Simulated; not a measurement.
Write a Python script for the program's Python interface that makes vertical energies of changing the electron count of CH4ClFSi, SMILES FC([SiH3])Cl. Level of theory (for the species named): B3LYP, def2-SVPD basis, multiplicity 1.

```xyz
8

F    -1.4922    1.0836    0.1199
C    -0.4686    0.6089   -0.5500
Si    0.4534   -0.4922    0.5548
Cl   -0.9712   -0.2839   -1.9660
H     0.1360    1.4433   -0.9312
H     1.0000    0.2622    1.7538
H     1.7129   -1.0551   -0.1079
H    -0.2781   -1.6241    1.0708
```

`run_ip.py`:
```python
'''Removing and adding an electron on CH4ClFSi at fixed geometry.'''

import dft as az

params = {
    'basis': 'def2-SVPD',
    'functional': 'b3lyp',
}


def total_energy(molecule, charge=0, unpaired=0):
    calc = (
        molecule.calculation()
        .basis(gaussian=params['basis'])
        .functional(params['functional'])
    )
    if charge:
        calc = calc.charge(charge)
    if unpaired:
        calc = calc.spin('collinear', total=unpaired)
    report = calc.run().report
    if report['published_state_doubts']:
        print('  doubts:', report['published_state_doubts'])
    return report['free_energy_ev']

GEOMETRY = '''
F    -1.49220    1.08360    0.11990
C    -0.46860    0.60890   -0.55000
Si    0.45340   -0.49220    0.55480
Cl   -0.97120   -0.28390   -1.96600
H     0.13600    1.44330   -0.93120
H     1.00000    0.26220    1.75380
H     1.71290   -1.05510   -0.10790
H    -0.27810   -1.62410    1.07080
'''


def main() -> None:
    geometry = az.Crystal.molecule()
    for line in GEOMETRY.strip().splitlines():
        symbol, *xyz = line.split()
        geometry = geometry.atom(symbol, [float(v) for v in xyz])

    # total-energy differences at one geometry
    parent = total_energy(geometry, 0, 0)
    cation = total_energy(geometry, 1, 1)
    print(f'E(N)   = {parent:.5f} eV')
    print(f'E(N-1) = {cation:.5f} eV  (1 unpaired)')
    print(f'vertical ionisation energy {cation - parent:.3f} eV')
    anion = total_energy(geometry, -1, 1)
    print(f'E(N+1) = {anion:.5f} eV  (1 unpaired)')
    print(f'vertical electron affinity {parent - anion:.3f} eV' + ('' if anion < parent else ' (unbound in this basis)'))
    print(f'fundamental gap IP - EA = {cation + anion - 2 * parent:.3f} eV')


if __name__ == '__main__':
    main()
```

`python run_ip.py` gives:
```text
E(N)   = -24210.65177 eV
E(N-1) = -24199.84398 eV  (1 unpaired)
vertical ionisation energy 10.808 eV
E(N+1) = -24209.21390 eV  (1 unpaired)
vertical electron affinity -1.438 eV (unbound in this basis)
fundamental gap IP - EA = 12.246 eV
```

At this unrelaxed geometry removing an electron costs 10.81 eV and an added one is unbound in this basis (by 1.44 eV).

Reading the output:
- Total energies depend on the basis set; only differences at equal settings carry meaning.
- The geometry is a force-field or estimated start, not a minimum of this method, and the basis set is short of its limit. All parts are taken at fixed geometry, without zero-point energy. At an unrelaxed start these energies can be a whole eV from those at the minimum, and a small affinity can change sign.
- b3lyp holds the VWN-RPA fit, as in Gaussian; the form of ORCA and Turbomole is b3lyp5.
- A negative electron affinity means that the anion is unbound here; its size hangs on the basis and tends to about zero as the basis grows, and so does its part in any gap built on it.
- Timing: 79 s on 1 thread of Arm Neoverse V1 (shared host), peak memory 0.57 GiB.
